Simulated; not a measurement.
Consider vertical energies of changing the electron count of CH₆AlNOS, SMILES C[O][Al]([NH2])[SH] (unnamed code through its Python package).

`ip.py`:
```python
"""Vertical ionisation energy and electron affinity of CH6AlNOS."""

import dft as az


def single_point(molecule, charge=0, unpaired=0):
    calc = (
        molecule.calculation()
        .basis(gaussian="def2-SVPD")
        .functional("r2scan", dispersion="d4")
    )
    if charge:
        calc = calc.charge(charge)
    if unpaired:
        calc = calc.spin("collinear", total=unpaired)
    report = calc.run(threads=1).report
    if report["published_state_doubts"]:
        print("  doubts:", report["published_state_doubts"])
    return report["free_energy_ev"]

GEOMETRY = """
C    -0.86680   -1.23460    1.15090
O     0.47510   -1.05220    1.05170
Al    0.86490    0.14580   -0.31680
N     1.10980    2.02160    0.07410
S     1.18780   -0.61280   -2.43930
H    -1.14730   -1.89070    1.95190
H    -1.31140   -1.60450    0.20150
H    -1.36450   -0.20600    1.39060
H     1.21320    2.50950   -0.79040
H     0.09780    2.32080    0.43560
H    -0.19330   -0.45380   -2.68920
"""

ch6alnos = az.Crystal.molecule()
for line in GEOMETRY.strip().splitlines():
    symbol, *xyz = line.split()
    ch6alnos = ch6alnos.atom(symbol, [float(v) for v in xyz])

# total-energy differences at one geometry
parent = single_point(ch6alnos, 0, 0)
cation = single_point(ch6alnos, 1, 1)
print(f"E(N)   = {parent:.5f} eV")
print(f"E(N-1) = {cation:.5f} eV  (1 unpaired)")
print(f"vertical ionisation energy {cation - parent:.3f} eV")
anion = single_point(ch6alnos, -1, 1)
print(f"E(N+1) = {anion:.5f} eV  (1 unpaired)")
print(f"vertical electron affinity {parent - anion:.3f} eV" + ("" if anion < parent else " (unbound in this basis)"))
print(f"fundamental gap IP - EA = {cation + anion - 2 * parent:.3f} eV")
```

What does it cost to change the electron count at this fixed geometry?

At this unrelaxed geometry removing an electron costs 9.00 eV and adding one releases 0.09 eV.

The output:

`python ip.py` gives:
```text
E(N)   = -22093.92159 eV
E(N-1) = -22084.91961 eV  (1 unpaired)
vertical ionisation energy 9.002 eV
E(N+1) = -22094.00690 eV  (1 unpaired)
vertical electron affinity 0.085 eV
fundamental gap IP - EA = 8.917 eV
```

Total energies depend on the basis set; only differences at equal settings carry meaning. The geometry is a force-field or estimated start, not a minimum of this method, and the basis set is short of its limit. All parts are taken at fixed geometry, without zero-point energy. At an unrelaxed start these energies can be a whole eV from those at the minimum, and a small affinity can change sign. Timing: 2.2 min on 1 thread of Arm Neoverse V1 (shared host), peak memory 0.57 GiB.
